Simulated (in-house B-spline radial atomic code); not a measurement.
# Cd⁺: binding energies from hole states

How much more does a second hole in Cd⁺ cost because of the first?

Method: Dirac-Coulomb relativistic LDA (MacDonald-Vosko exchange, VWN5), spherical fractional occupations, Fermi nucleus, basis-set limit. Code: in-house B-spline radial atomic code version 1.

### 1 The system

```
element       : cadmium (Z = 48)
charge        : +1
electrons     : 47
configuration : [Kr] 4d10 5s1
Hamiltonian   : Dirac-Coulomb
nucleus       : Fermi, rms radius 4.609 fm
```

The outer shells:

[Kr] 4d10 5s1
```
[Kr] core
4d [↑↓][↑↓][↑↓][↑↓][↑↓]
5s [↑ ]
```

The boxes only draw the filling; these runs are spin-restricted and spherical.

The run's settings:

```ini
Z = 48
electrons = 47.0
configuration = [Kr] 4d10 5s1
hamiltonian = dirac
method = lda_x_rel,vwn
spin_polarised = False
nucleus = fermi
rms_radius = 4.6087
mass_number = 114
atomic_mass = 113.903364998
speed_of_light = 137.035999084
```

This reference run was done before. Its total energy is -5583.170681 hartree, and its levels are (the highest eight at most):

```
orbital  occupation  energy (eV)  <r> (bohr)
  3d3/2           4      -406.50      0.3331
  3d5/2           6      -399.54      0.3366
  4s1/2           2      -114.33      0.8801
  4p1/2           2      -79.805      0.9394
  4p3/2           4      -73.944      0.9709
  4d3/2           4      -21.199       1.263
  4d5/2           6      -20.490       1.283
  5s1/2           1      -13.420       2.625
```

Single holes known from earlier runs (ΔSCF): 1s 26705.5 eV, 3s 757.08 eV, 3p1/2 650.51 eV, 3d5/2 419.26 eV, 4p1/2 87.973 eV, 4d3/2 28.212 eV, 4d5/2 27.448 eV, 5s 17.478 eV.

### 2 The 3p1/2 and 4d3/2 holes

In configurations, a minus sign after the shell means j = l − 1/2 and a plus sign j = l + 1/2; the count of electrons follows.

Changes to the settings of step 1:

```diff
@@ -1,4 +1,4 @@
 Z = 48
-electrons = 47.0
-configuration = [Kr] 4d10 5s1
+electrons = 45.0
+configuration = 1s2 2s2 2p6 3s2 3p-1 3p+4 3d10 4s2 4p6 4d-3 4d+6 5s1
 hamiltonian = dirac
```

From the run's result record (rounded, not every field):

```text
{
  "status": "converged",
  "iterations": 9,
  "energy [hartree]": {"total": -5557.59474058, "kinetic": 5810.0872111, "nuclear": -13392.897563, "coulomb": 2164.43728441, "xc": -139.221673102},
  "qed [hartree]": {"self_energy": 2.869412, "uehling": -0.361857, "wichmann_kroll": 0.006950657},
  "recoil [hartree]": 0.01841508,
  "orbitals [hartree, bohr; first row names the columns]": [
    ["name", "occ", "eps", "<r>"],
    ["1s1/2", 2.0, -971.7553, 0.030506],
    ["2s1/2", 2.0, -146.74215, 0.1316],
    ["2p1/2", 2.0, -137.058, 0.11137],
    ["2p3/2", 4.0, -130.03489, 0.11652],
    ["3s1/2", 2.0, -29.201866, 0.35706],
    ["3p1/2", 1.0, -25.28803, 0.34756],
    ["3p3/2", 4.0, -24.012523, 0.35833],
    ["3d3/2", 4.0, -17.037686, 0.32901],
    ["3d5/2", 6.0, -16.775371, 0.33242],
    ["4s1/2", 2.0, -5.5563022, 0.85864],
    ["4p1/2", 2.0, -4.2563132, 0.90752],
    ["4p3/2", 4.0, -4.0226883, 0.93593],
    ["4d3/2", 3.0, -1.9727977, 1.1219],
    ["4d5/2", 6.0, -1.9399361, 1.1343],
    ["5s1/2", 1.0, -1.2894676, 2.1839]
  ],
  "sum_r [bohr^k]": {"-1": 279.0212, "1": 26.45019, "2": 28.91498},
  "energy_minus_base [hartree]": 25.57594
}
```

It took 0.87 s on 1 thread, shared host.

energy_minus_base is the energy less that of the reference run.

Radial density 4πr²n(r) and radial functions P(r) = rR(r):

```
r (bohr)      4πr²n    3p3/2    4d5/2    5s1/2
 0.00273      7.465   0.0097   0.0000   0.0454
 0.00415      14.28   0.0214   0.0001   0.0624
 0.00630      25.41   0.0462   0.0003   0.0821
 0.00956      40.70   0.0970   0.0009   0.1008
  0.0145      55.83   0.1956   0.0030   0.1095
  0.0220      61.96   0.3704   0.0092   0.0923
  0.0335      55.72   0.6385   0.0271   0.0300
  0.0508      54.97   0.9325   0.0727  -0.0767
  0.0772      72.83   1.0217   0.1730  -0.1716
   0.117      72.53   0.5257   0.3419  -0.1300
   0.178      53.35  -0.6602   0.5150   0.1034
   0.270      60.96  -1.7192   0.4720   0.2675
   0.411      37.04  -1.5962  -0.0058  -0.0047
   0.623      18.75  -0.6690  -0.7058  -0.3957
   0.947      19.90  -0.1061  -1.0172  -0.1304
    1.44      7.349  -0.0046  -0.7341   0.5730
    2.18      1.455   0.0000  -0.2960   0.7734
    3.31     0.1681   0.0000  -0.0555   0.3755
    5.03   0.003679   0.0000  -0.0033   0.0599
    7.64  4.407e-06   0.0000   0.0000   0.0021
```

On the record's full grid the radial density has clear maxima near r = 0.022, 0.095, 0.27, 0.77 bohr.

X-ray form factor of the spherical density:

```
sinθ/λ (1/Å)  f (electrons)
           0         45.000
         0.1         43.004
         0.2         38.271
         0.3         32.924
         0.4         28.192
         0.6         21.648
         0.8         17.960
           1         15.398
         1.4         11.069
         1.8          7.943
         2.5          5.451
           4          3.277
           6          1.682
```

### 3 The 3s and 3p1/2 holes

Changes to the settings of step 2:

```diff
@@ -2,3 +2,3 @@
 electrons = 45.0
-configuration = 1s2 2s2 2p6 3s2 3p-1 3p+4 3d10 4s2 4p6 4d-3 4d+6 5s1
+configuration = 1s2 2s2 2p6 3s1 3p-1 3p+4 3d10 4s2 4p6 4d10 5s1
 hamiltonian = dirac
```

From the record:

```text
{
  "status": "converged",
  "iterations": 9,
  "energy [hartree]": {"total": -5530.02267195, "kinetic": 5779.22578777, "nuclear": -13308.4475475, "coulomb": 2137.17734073, "xc": -137.978253006},
  "qed [hartree]": {"self_energy": 2.84159, "uehling": -0.3586208, "wichmann_kroll": 0.006889131},
  "recoil [hartree]": 0.01822199,
  "orbitals [hartree, bohr; first row names the columns]": [
    ["name", "occ", "eps", "<r>"],
    ["1s1/2", 2.0, -973.17765, 0.030503],
    ["2s1/2", 2.0, -147.85159, 0.13154],
    ["2p1/2", 2.0, -138.20072, 0.1113],
    ["2p3/2", 4.0, -131.16703, 0.11645],
    ["3s1/2", 1.0, -29.971201, 0.35505],
    ["3p1/2", 1.0, -26.074964, 0.34519],
    ["3p3/2", 4.0, -24.779077, 0.35573],
    ["3d3/2", 4.0, -17.851209, 0.32557],
    ["3d5/2", 6.0, -17.583268, 0.32889],
    ["4s1/2", 2.0, -5.7106921, 0.84596],
    ["4p1/2", 2.0, -4.3942093, 0.89106],
    ["4p3/2", 4.0, -4.1494939, 0.91893],
    ["4d3/2", 4.0, -2.0587783, 1.0874],
    ["4d5/2", 6.0, -2.0232483, 1.0995],
    ["5s1/2", 1.0, -1.301838, 2.1625]
  ],
  "sum_r [bohr^k]": {"-1": 277.2618, "1": 26.67007, "2": 28.93878},
  "energy_minus_base [hartree]": 53.1480087
}
```

Wall time 0.81 s (1 thread, shared host).

### 4 The 4p1/2 and 4d5/2 holes

Changes to the settings of step 3:

```diff
@@ -2,3 +2,3 @@
 electrons = 45.0
-configuration = 1s2 2s2 2p6 3s1 3p-1 3p+4 3d10 4s2 4p6 4d10 5s1
+configuration = 1s2 2s2 2p6 3s2 3p6 3d10 4s2 4p-1 4p+4 4d-4 4d+5 5s1
 hamiltonian = dirac
```

From the record:

```text
{
  "status": "converged",
  "iterations": 9,
  "energy [hartree]": {"total": -5578.34070968, "kinetic": 5833.1481751, "nuclear": -13461.6575262, "coulomb": 2190.62504061, "xc": -140.45639915},
  "qed [hartree]": {"self_energy": 2.867603, "uehling": -0.3617331, "wichmann_kroll": 0.006948555},
  "recoil [hartree]": 0.01843212,
  "orbitals [hartree, bohr; first row names the columns]": [
    ["name", "occ", "eps", "<r>"],
    ["1s1/2", 2.0, -970.36692, 0.030508],
    ["2s1/2", 2.0, -145.65109, 0.13166],
    ["2p1/2", 2.0, -135.92018, 0.11145],
    ["2p3/2", 4.0, -128.90913, 0.1166],
    ["3s1/2", 2.0, -28.491074, 0.3592],
    ["3p1/2", 2.0, -24.557154, 0.35013],
    ["3p3/2", 4.0, -23.303328, 0.36113],
    ["3d3/2", 4.0, -16.279271, 0.33284],
    ["3d5/2", 6.0, -16.023136, 0.33636],
    ["4s1/2", 2.0, -5.4465866, 0.87018],
    ["4p1/2", 1.0, -4.160882, 0.92233],
    ["4p3/2", 4.0, -3.9365382, 0.95105],
    ["4d3/2", 4.0, -1.9213772, 1.1504],
    ["4d5/2", 5.0, -1.8905214, 1.1629],
    ["5s1/2", 1.0, -1.2833817, 2.1976]
  ],
  "sum_r [bohr^k]": {"-1": 280.4537, "1": 26.30699, "2": 29.08225},
  "energy_minus_base [hartree]": 4.82997095
}
```

Wall time 0.82 s (1 thread, shared host).

### 5 The 1s and 5s holes

Changes to the settings of step 4:

```diff
@@ -2,3 +2,3 @@
 electrons = 45.0
-configuration = 1s2 2s2 2p6 3s2 3p6 3d10 4s2 4p-1 4p+4 4d-4 4d+5 5s1
+configuration = 1s1 2s2 2p6 3s2 3p6 3d10 4s2 4p6 4d10
 hamiltonian = dirac
```

From the record:

```text
{
  "status": "converged",
  "iterations": 9,
  "energy [hartree]": {"total": -4600.71532282, "kinetic": 4794.38472463, "nuclear": -11352.6765386, "coulomb": 2088.01482842, "xc": -130.438337297},
  "qed [hartree]": {"self_energy": 1.685609, "uehling": -0.2077652, "wichmann_kroll": 0.003991302},
  "recoil [hartree]": 0.01593131,
  "orbitals [hartree, bohr; first row names the columns]": [
    ["name", "occ", "eps", "<r>"],
    ["1s1/2", 1.0, -994.23675, 0.030271],
    ["2s1/2", 2.0, -151.13038, 0.12961],
    ["2p1/2", 2.0, -142.59888, 0.109],
    ["2p3/2", 4.0, -135.08687, 0.11416],
    ["3s1/2", 2.0, -29.573243, 0.35187],
    ["3p1/2", 2.0, -25.769584, 0.3408],
    ["3p3/2", 4.0, -24.412713, 0.3517],
    ["3d3/2", 4.0, -17.193688, 0.32241],
    ["3d5/2", 6.0, -16.907469, 0.32595],
    ["4s1/2", 2.0, -5.398158, 0.85427],
    ["4p1/2", 2.0, -4.1133875, 0.9018],
    ["4p3/2", 4.0, -3.8728879, 0.93162],
    ["4d3/2", 4.0, -1.7920265, 1.1417],
    ["4d5/2", 6.0, -1.7590881, 1.1559]
  ],
  "sum_r [bohr^k]": {"-1": 236.5155, "1": 25.74223, "2": 25.67783},
  "energy_minus_base [hartree]": 982.455358
}
```

It took 0.75 s on 1 thread, shared host.

### 6 The 3d5/2 and 4p1/2 holes

Changes to the settings of step 5:

```diff
@@ -2,3 +2,3 @@
 electrons = 45.0
-configuration = 1s1 2s2 2p6 3s2 3p6 3d10 4s2 4p6 4d10
+configuration = 1s2 2s2 2p6 3s2 3p6 3d-4 3d+5 4s2 4p-1 4p+4 4d10 5s1
 hamiltonian = dirac
```

From the record:

```text
{
  "status": "converged",
  "iterations": 9,
  "energy [hartree]": {"total": -5563.80519992, "kinetic": 5819.18830555, "nuclear": -13404.5080192, "coulomb": 2160.69209824, "xc": -139.177584476},
  "qed [hartree]": {"self_energy": 2.869148, "uehling": -0.361916, "wichmann_kroll": 0.006952073},
  "recoil [hartree]": 0.01844389,
  "orbitals [hartree, bohr; first row names the columns]": [
    ["name", "occ", "eps", "<r>"],
    ["1s1/2", 2.0, -971.58927, 0.030509],
    ["2s1/2", 2.0, -146.91246, 0.13162],
    ["2p1/2", 2.0, -137.18618, 0.11142],
    ["2p3/2", 4.0, -130.17406, 0.11657],
    ["3s1/2", 2.0, -29.313387, 0.35681],
    ["3p1/2", 2.0, -25.400638, 0.34726],
    ["3p3/2", 4.0, -24.122185, 0.35801],
    ["3d3/2", 4.0, -17.179856, 0.32832],
    ["3d5/2", 5.0, -16.91631, 0.33173],
    ["4s1/2", 2.0, -5.6067994, 0.85644],
    ["4p1/2", 1.0, -4.3033026, 0.90442],
    ["4p3/2", 4.0, -4.0677282, 0.93255],
    ["4d3/2", 4.0, -2.0107921, 1.112],
    ["4d5/2", 6.0, -1.9772861, 1.1241],
    ["5s1/2", 1.0, -1.2965121, 2.1745]
  ],
  "sum_r [bohr^k]": {"-1": 279.2631, "1": 26.53987, "2": 29.08847},
  "energy_minus_base [hartree]": 19.3654807
}
```

Wall time 0.82 s (1 thread, shared host).

### 7 The 1s and 1s holes

Changes to the settings of step 6:

```diff
@@ -2,3 +2,3 @@
 electrons = 45.0
-configuration = 1s2 2s2 2p6 3s2 3p6 3d-4 3d+5 4s2 4p-1 4p+4 4d10 5s1
+configuration = 2s2 2p6 3s2 3p6 3d10 4s2 4p6 4d10 5s1
 hamiltonian = dirac
```

From the record:

```text
{
  "status": "converged",
  "iterations": 9,
  "energy [hartree]": {"total": -3595.91322111, "kinetic": 3723.0364702, "nuclear": -9181.79450166, "coulomb": 1983.99990909, "xc": -121.155098734},
  "qed [hartree]": {"self_energy": 0.4721265, "uehling": -0.04949149, "wichmann_kroll": 0.0009524593},
  "recoil [hartree]": 0.01357855,
  "orbitals [hartree, bohr; first row names the columns]": [
    ["name", "occ", "eps", "<r>"],
    ["2s1/2", 2.0, -157.20665, 0.12769],
    ["2p1/2", 2.0, -150.01839, 0.1067],
    ["2p3/2", 4.0, -142.00262, 0.11184],
    ["3s1/2", 2.0, -31.255658, 0.34487],
    ["3p1/2", 2.0, -27.61293, 0.33191],
    ["3p3/2", 4.0, -26.150212, 0.34267],
    ["3d3/2", 4.0, -18.754682, 0.31238],
    ["3d5/2", 6.0, -18.43542, 0.31594],
    ["4s1/2", 2.0, -5.8366789, 0.83007],
    ["4p1/2", 2.0, -4.543336, 0.86784],
    ["4p3/2", 4.0, -4.2765154, 0.89648],
    ["4d3/2", 4.0, -2.0681582, 1.0713],
    ["4d5/2", 6.0, -2.028636, 1.0845],
    ["5s1/2", 1.0, -1.3178989, 2.1361]
  ],
  "sum_r [bohr^k]": {"-1": 191.2877, "1": 26.6955, "2": 28.19543},
  "energy_minus_base [hartree]": 1987.25746
}
```

It took 0.81 s on 1 thread, shared host.

### 8 What the holes cost

| two holes | ΔSCF (eV) | less the two single holes (eV) |
| --- | --- | --- |
| 3p1/2 and 4d3/2 | 695.96 | 17.24 |
| 3s and 3p1/2 | 1446.23 | 38.64 |
| 4p1/2 and 4d5/2 | 131.43 | 16.01 |
| 1s and 5s | 26734.0 | 10.97 |
| 3d5/2 and 4p1/2 | 526.96 | 19.73 |
| 1s and 1s | 54076.0 | 664.99 |

What this shows: Two holes cost more than the sum of each, because the second electron leaves a more charged ion. The excess runs from 11.0 eV (1s and 5s) to 665.0 eV (1s and 1s); it tends to be largest where both holes are compact. Values are for the free ion, measured from the vacuum level.
